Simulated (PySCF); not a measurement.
# C3H9BSi: core binding energies at several levels of theory, part 2 of 4

PySCF 2.14.0. Atoms count from 0. Earlier steps stand in the parts before.

### 5 Core holes by ΔSCF: PBE0, X2C

What the job is given:

```
{"job": {"kind": "xps", "xc": "PBE0"}, "charge": 0, "multiplicity": 1}
B      1.093585     1.465468     0.730596
C      0.949997     0.084718     0.044507
C      1.962971    -0.324783    -0.752530
Si    -0.580094    -0.980740     0.301516
C     -2.126443    -0.077020    -0.268980
H      0.234118     1.910413     1.460440
H      2.090031     2.128971     0.538497
H      1.958814    -1.289218    -1.278582
H      2.850524     0.302406    -0.910560
H     -0.711651    -1.317791     1.755213
H     -0.412468    -2.261080    -0.461165
H     -3.024081    -0.695009    -0.113588
H     -2.254341     0.860073     0.294887
H     -2.061348     0.172367    -1.339224
```

With the program's defaults for keys left out, this is: delta-SCF UKS PBE0, pcX-2 on the ionised atom, pcseg-1 elsewhere, spin-free X2C.

Standard output:

```text
ground state, core basis on atom 0 (B), 150 functions
  cycle   1  E = -434.25980064  |g| = 3.65e-01
  cycle   2  E = -434.23799726  |g| = 4.59e-01
  cycle   3  E = -434.29523256  |g| = 8.98e-02
  cycle   4  E = -434.29719569  |g| = 3.09e-02
  cycle   5  E = -434.29745756  |g| = 4.39e-03
  cycle   6  E = -434.29746435  |g| = 9.33e-04
  cycle   7  E = -434.29746474  |g| = 1.58e-04
  E(ground) = -434.29762666 Eh
hole in B 1s of atom 0
  cycle   1  E = -426.69660750  |g| = 1.16e+00
  cycle   2  E = -425.08662784  |g| = 1.76e+00
  cycle   3  E = -426.94950805  |g| = 4.95e-01
  cycle   4  E = -427.10705490  |g| = 1.43e-01
  cycle   5  E = -427.11700134  |g| = 6.94e-02
  cycle   6  E = -427.11978924  |g| = 2.11e-02
  cycle   7  E = -427.12033032  |g| = 1.56e-02
  cycle   8  E = -427.12075286  |g| = 9.61e-03
  cycle   9  E = -427.12131995  |g| = 9.04e-03
  cycle  10  E = -427.12185076  |g| = 6.80e-03
  cycle  11  E = -427.12186884  |g| = 3.25e-03
  cycle  12  E = -427.12187945  |g| = 5.52e-04
  cycle  13  E = -427.12188170  |g| = 1.95e-04
  E(ion) = -427.12204592 Eh   <S^2> = 0.9928   hole on atom = 1.000   binding energy = 195.257 eV
ground state, core basis on atom 1 (C), 150 functions
  cycle   1  E = -434.30602930  |g| = 5.81e-02
  cycle   2  E = -434.30599127  |g| = 1.83e-02
  cycle   3  E = -434.30593219  |g| = 2.38e-02
  cycle   4  E = -434.30607858  |g| = 3.00e-03
  cycle   5  E = -434.30608121  |g| = 1.94e-04
  E(ground) = -434.30629536 Eh
hole in C 1s of atom 1
  cycle   1  E = -423.09211524  |g| = 1.52e+00
  cycle   2  E = -422.47259936  |g| = 1.79e+00
  cycle   3  E = -423.61051954  |g| = 3.78e-01
  cycle   4  E = -423.65655119  |g| = 1.69e-01
  cycle   5  E = -423.67102848  |g| = 3.52e-02
  cycle   6  E = -423.67170083  |g| = 7.07e-03
  cycle   7  E = -423.67175969  |g| = 4.60e-03
  cycle   8  E = -423.67179647  |g| = 2.32e-03
  cycle   9  E = -423.67181995  |g| = 1.11e-03
  cycle  10  E = -423.67182373  |g| = 4.59e-04
  E(ion) = -423.67209086 Eh   <S^2> = 0.7816   hole on atom = 1.000   binding energy = 289.371 eV
ground state, core basis on atom 2 (C), 150 functions
  cycle   1  E = -434.30494616  |g| = 6.08e-02
  cycle   2  E = -434.30471206  |g| = 3.67e-02
  cycle   3  E = -434.30475106  |g| = 3.40e-02
  cycle   4  E = -434.30506106  |g| = 1.82e-03
  cycle   5  E = -434.30506326  |g| = 2.88e-04
  E(ground) = -434.30527251 Eh
hole in C 1s of atom 2
  cycle   1  E = -423.04868453  |g| = 1.51e+00
  cycle   2  E = -422.00118501  |g| = 1.93e+00
  cycle   3  E = -423.52876022  |g| = 4.14e-01
  cycle   4  E = -423.60492391  |g| = 2.16e-01
  cycle   5  E = -423.62989471  |g| = 8.03e-02
  cycle   6  E = -423.63300634  |g| = 1.45e-02
  cycle   7  E = -423.63318082  |g| = 7.43e-03
  cycle   8  E = -423.63326031  |g| = 3.71e-03
  cycle   9  E = -423.63330304  |g| = 2.21e-03
  cycle  10  E = -423.63332933  |g| = 5.96e-04
  cycle  11  E = -423.63333023  |g| = 1.47e-04
  E(ion) = -423.63358688 Eh   <S^2> = 0.7982   hole on atom = 1.000   binding energy = 290.391 eV
ground state, core basis on atom 3 (Si), 161 functions
  cycle   1  E = -434.37187133  |g| = 2.08e-01
  cycle   2  E = -434.37186045  |g| = 3.22e-02
  cycle   3  E = -434.37165929  |g| = 3.81e-02
  cycle   4  E = -434.37202018  |g| = 9.68e-03
  cycle   5  E = -434.37204341  |g| = 9.17e-04
  cycle   6  E = -434.37204263  |g| = 1.63e-04
  E(ground) = -434.37227794 Eh
hole in Si 1s of atom 3
  cycle   1  E = -365.52761876  |g| = 4.39e+00
  cycle   2  E = -365.94029968  |g| = 1.89e+00
  cycle   3  E = -366.43094508  |g| = 5.68e-01
  cycle   4  E = -366.56990241  |g| = 2.60e-01
  cycle   5  E = -366.60420289  |g| = 9.98e-02
  cycle   6  E = -366.60944480  |g| = 1.25e-02
  cycle   7  E = -366.60951570  |g| = 5.28e-03
  cycle   8  E = -366.60953179  |g| = 7.21e-04
  cycle   9  E = -366.60953280  |g| = 2.51e-04
  E(ion) = -366.60977147 Eh   <S^2> = 0.7519   hole on atom = 1.000   binding energy = 1843.912 eV
hole in Si 2p of atom 3
  cycle   1  E = -430.13863301  |g| = 1.23e+00
  cycle   2  E = -430.15784999  |g| = 9.46e-01
  cycle   3  E = -430.44520818  |g| = 2.07e-01
  cycle   4  E = -430.46500283  |g| = 1.03e-01
  cycle   5  E = -430.47020856  |g| = 3.49e-02
  cycle   6  E = -430.47086829  |g| = 6.07e-03
  cycle   7  E = -430.47088939  |g| = 1.12e-03
  cycle   8  E = -430.47089061  |g| = 4.72e-04
  E(ion) = -430.47113621 Eh   <S^2> = 0.7527   hole on atom = 1.002   binding energy = 106.155 eV
  2p3/2 = 105.962 eV   2p1/2 = 106.579 eV
ground state, core basis on atom 4 (C), 150 functions
  cycle   1  E = -434.30402693  |g| = 5.79e-02
  cycle   2  E = -434.30403501  |g| = 1.16e-02
  cycle   3  E = -434.30404026  |g| = 1.15e-02
  cycle   4  E = -434.30407455  |g| = 1.34e-03
  cycle   5  E = -434.30407377  |g| = 2.80e-04
  E(ground) = -434.30435750 Eh
hole in C 1s of atom 4
  cycle   1  E = -423.09722424  |g| = 1.51e+00
  cycle   2  E = -422.79206999  |g| = 1.55e+00
  cycle   3  E = -423.63490292  |g| = 2.37e-01
  cycle   4  E = -423.65564022  |g| = 7.64e-02
  cycle   5  E = -423.65853785  |g| = 2.95e-02
  cycle   6  E = -423.65899363  |g| = 8.47e-03
  cycle   7  E = -423.65903352  |g| = 2.30e-03
  cycle   8  E = -423.65903892  |g| = 7.51e-04
  cycle   9  E = -423.65904012  |g| = 2.68e-04
  E(ion) = -423.65923769 Eh   <S^2> = 0.7627   hole on atom = 1.000   binding energy = 289.668 eV
```

Wall time 46 s (1 thread of Arm Neoverse V1, shared host); peak memory 0.61 GiB.

The holes in one table. −ε is the ground-state orbital energy:

| hole | stands for | environment | ΔSCF (eV; 2p as the shell's mean) | −ε (eV) | ⟨S²⟩ |
| --- | --- | --- | --- | --- | --- |
| B1s on B0 | B0 | boron bonded to C, 2 H | 195.26 (doubtful) | 184.7 | 0.993 |
| C1s on C1 | C1 | fully substituted alkene carbon | 289.37 | 278.2 | 0.782 |
| C1s on C2 | C2 | terminal =CH2 carbon | 290.39 | 279.3 | 0.798 |
| Si1s on Si3 | Si3 | silicon bonded to 2 C, 2 H | 1843.91 | 1806.3 | 0.752 |
| Si2p on Si3 | Si3 | silicon bonded to 2 C, 2 H | 106.17 | 99.2 | 0.753 |
| C1s on C4 | C4 | methyl carbon bonded to Si | 289.67 | 278.0 | 0.763 |

Doubtful: the ion did not converge, its hole moved, or its ⟨S²⟩ is well above 0.75.

With the spin-orbit splitting: Si3 2p3/2 105.96, 2p1/2 106.58 eV. The table gives each 2p level as the mean over the whole 2p shell (two parts 2p3/2, one part 2p1/2), which differs a little from the single hole in the log.

### 6 Core holes by ΔSCF: PBE, X2C

The job, as its differences from that of step 5:

```diff
@@ -1,2 +1,2 @@
-{"job": {"kind": "xps", "xc": "PBE0"}, "charge": 0, "multiplicity": 1}
+{"job": {"kind": "xps", "xc": "PBE"}, "charge": 0, "multiplicity": 1}
 B      1.093585     1.465468     0.730596
```

Method: delta-SCF UKS PBE, pcX-2 on the ionised atom, pcseg-1 elsewhere, spin-free X2C.

Standard output:

```text
ground state, core basis on atom 0 (B), 150 functions
  cycle   1  E = -434.16009354  |g| = 5.27e-01
  cycle   2  E = -434.00337223  |g| = 8.86e-01
  cycle   3  E = -434.22568787  |g| = 2.29e-01
  cycle   4  E = -434.24053941  |g| = 5.67e-02
  cycle   5  E = -434.24148839  |g| = 1.35e-02
  cycle   6  E = -434.24155382  |g| = 3.33e-03
  cycle   7  E = -434.24155655  |g| = 8.10e-04
  cycle   8  E = -434.24155700  |g| = 3.07e-04
  E(ground) = -434.24178570 Eh
hole in B 1s of atom 0
  cycle   1  E = -426.65164805  |g| = 1.16e+00
  cycle   2  E = -424.38454925  |g| = 2.07e+00
  cycle   3  E = -426.88113560  |g| = 5.31e-01
  cycle   4  E = -427.03067126  |g| = 2.89e-01
  cycle   5  E = -427.06810467  |g| = 1.49e-01
  cycle   6  E = -427.07708224  |g| = 8.73e-02
  cycle   7  E = -427.08186564  |g| = 2.16e-02
  cycle   8  E = -427.08221934  |g| = 1.51e-02
  cycle   9  E = -427.08238858  |g| = 6.61e-03
  cycle  10  E = -427.08244872  |g| = 4.80e-03
  cycle  11  E = -427.08246942  |g| = 6.77e-04
  cycle  12  E = -427.08246959  |g| = 2.14e-04
  E(ion) = -427.08269664 Eh   <S^2> = 0.9766   hole on atom = 1.000   binding energy = 194.809 eV
ground state, core basis on atom 1 (C), 150 functions
  cycle   1  E = -434.24931134  |g| = 7.26e-02
  cycle   2  E = -434.24898384  |g| = 3.82e-02
  cycle   3  E = -434.24820433  |g| = 6.48e-02
  cycle   4  E = -434.24936387  |g| = 1.04e-02
  cycle   5  E = -434.24939807  |g| = 8.23e-04
  cycle   6  E = -434.24939565  |g| = 2.16e-04
  E(ground) = -434.24969260 Eh
hole in C 1s of atom 1
  cycle   1  E = -423.04546100  |g| = 1.53e+00
  cycle   2  E = -420.65295647  |g| = 2.44e+00
  cycle   3  E = -423.31344745  |g| = 6.97e-01
  cycle   4  E = -423.47903424  |g| = 5.34e-01
  cycle   5  E = -423.60352795  |g| = 2.10e-01
  cycle   6  E = -423.62352187  |g| = 6.41e-02
  cycle   7  E = -423.62579202  |g| = 1.46e-02
  cycle   8  E = -423.62593111  |g| = 2.83e-03
  cycle   9  E = -423.62593838  |g| = 1.14e-03
  cycle  10  E = -423.62594105  |g| = 5.86e-04
  cycle  11  E = -423.62594189  |g| = 1.44e-04
  E(ion) = -423.62630109 Eh   <S^2> = 0.7719   hole on atom = 1.000   binding energy = 289.077 eV
ground state, core basis on atom 2 (C), 150 functions
  cycle   1  E = -434.24858453  |g| = 7.60e-02
  cycle   2  E = -434.24737475  |g| = 7.07e-02
  cycle   3  E = -434.24719800  |g| = 7.35e-02
  cycle   4  E = -434.24875849  |g| = 5.88e-03
  cycle   5  E = -434.24877070  |g| = 1.12e-03
  cycle   6  E = -434.24876923  |g| = 2.13e-04
  E(ground) = -434.24905340 Eh
hole in C 1s of atom 2
  cycle   1  E = -423.00672598  |g| = 1.52e+00
  cycle   2  E = -420.86672333  |g| = 2.37e+00
  cycle   3  E = -423.35090138  |g| = 6.16e-01
  cycle   4  E = -423.42139233  |g| = 5.40e-01
  cycle   5  E = -423.57914639  |g| = 1.50e-01
  cycle   6  E = -423.58989849  |g| = 5.94e-02
  cycle   7  E = -423.59173673  |g| = 2.00e-02
  cycle   8  E = -423.59197849  |g| = 4.03e-03
  cycle   9  E = -423.59199081  |g| = 8.53e-04
  cycle  10  E = -423.59199088  |g| = 4.96e-04
  E(ion) = -423.59232189 Eh   <S^2> = 0.7796   hole on atom = 1.000   binding energy = 289.984 eV
ground state, core basis on atom 3 (Si), 161 functions
  cycle   1  E = -434.31600575  |g| = 2.67e-01
  cycle   2  E = -434.31576554  |g| = 5.25e-02
  cycle   3  E = -434.31389743  |g| = 9.01e-02
  cycle   4  E = -434.31602885  |g| = 2.87e-02
  cycle   5  E = -434.31624897  |g| = 2.48e-03
  cycle   6  E = -434.31625290  |g| = 3.21e-04
  E(ground) = -434.31656954 Eh
hole in Si 1s of atom 3
  cycle   1  E = -365.50377359  |g| = 4.42e+00
  cycle   2  E = -365.30712132  |g| = 2.39e+00
  cycle   3  E = -365.94718982  |g| = 1.01e+00
  cycle   4  E = -366.40367964  |g| = 5.49e-01
  cycle   5  E = -366.53930196  |g| = 3.13e-01
  cycle   6  E = -366.59392816  |g| = 4.06e-02
  cycle   7  E = -366.59445992  |g| = 2.66e-02
  cycle   8  E = -366.59486617  |g| = 4.32e-03
  cycle   9  E = -366.59487842  |g| = 1.19e-03
  cycle  10  E = -366.59487890  |g| = 4.80e-04
  E(ion) = -366.59519702 Eh   <S^2> = 0.7514   hole on atom = 1.000   binding energy = 1842.792 eV
hole in Si 2p of atom 3
  cycle   1  E = -430.09080769  |g| = 1.24e+00
  cycle   2  E = -429.75931076  |g| = 1.30e+00
  cycle   3  E = -430.32979384  |g| = 3.90e-01
  cycle   4  E = -430.39096128  |g| = 2.42e-01
  cycle   5  E = -430.42133871  |g| = 8.97e-02
  cycle   6  E = -430.42585610  |g| = 2.08e-02
  cycle   7  E = -430.42611442  |g| = 3.73e-03
  cycle   8  E = -430.42612065  |g| = 1.66e-03
  cycle   9  E = -430.42612274  |g| = 4.07e-04
  E(ion) = -430.42645091 Eh   <S^2> = 0.7517   hole on atom = 1.002   binding energy = 105.856 eV
  2p3/2 = 105.661 eV   2p1/2 = 106.285 eV
ground state, core basis on atom 4 (C), 150 functions
  cycle   1  E = -434.24754320  |g| = 7.30e-02
  cycle   2  E = -434.24747978  |g| = 2.33e-02
  cycle   3  E = -434.24741800  |g| = 2.78e-02
  cycle   4  E = -434.24763028  |g| = 8.07e-03
  cycle   5  E = -434.24764728  |g| = 2.05e-03
  cycle   6  E = -434.24764991  |g| = 2.19e-04
  E(ground) = -434.24803006 Eh
hole in C 1s of atom 4
  cycle   1  E = -423.05100480  |g| = 1.52e+00
  cycle   2  E = -422.16962230  |g| = 1.96e+00
  cycle   3  E = -423.55664958  |g| = 3.48e-01
  cycle   4  E = -423.57401777  |g| = 2.51e-01
  cycle   5  E = -423.60997938  |g| = 8.91e-02
  cycle   6  E = -423.61415530  |g| = 2.99e-02
  cycle   7  E = -423.61464153  |g| = 5.35e-03
  cycle   8  E = -423.61465559  |g| = 1.73e-03
  cycle   9  E = -423.61465684  |g| = 3.55e-04
  E(ion) = -423.61492756 Eh   <S^2> = 0.7604   hole on atom = 1.000   binding energy = 289.341 eV
```

Wall time 26 s (1 thread of Arm Neoverse V1, shared host); peak memory 0.56 GiB.

The holes in one table. −ε is the ground-state orbital energy:

| hole | stands for | environment | ΔSCF (eV; 2p as the shell's mean) | −ε (eV) | ⟨S²⟩ |
| --- | --- | --- | --- | --- | --- |
| B1s on B0 | B0 | boron bonded to C, 2 H | 194.81 (doubtful) | 177.2 | 0.977 |
| C1s on C1 | C1 | fully substituted alkene carbon | 289.08 | 269.0 | 0.772 |
| C1s on C2 | C2 | terminal =CH2 carbon | 289.98 | 270.0 | 0.780 |
| Si1s on Si3 | Si3 | silicon bonded to 2 C, 2 H | 1842.79 | 1783.2 | 0.751 |
| Si2p on Si3 | Si3 | silicon bonded to 2 C, 2 H | 105.87 | 93.7 | 0.752 |
| C1s on C4 | C4 | methyl carbon bonded to Si | 289.34 | 268.8 | 0.760 |

Doubtful: the ion did not converge, its hole moved, or its ⟨S²⟩ is well above 0.75.

With the spin-orbit splitting: Si3 2p3/2 105.66, 2p1/2 106.28 eV. The table gives each 2p level as the mean over the whole 2p shell (two parts 2p3/2, one part 2p1/2), which differs a little from the single hole in the log.

(Continued in part 3 of 4.)
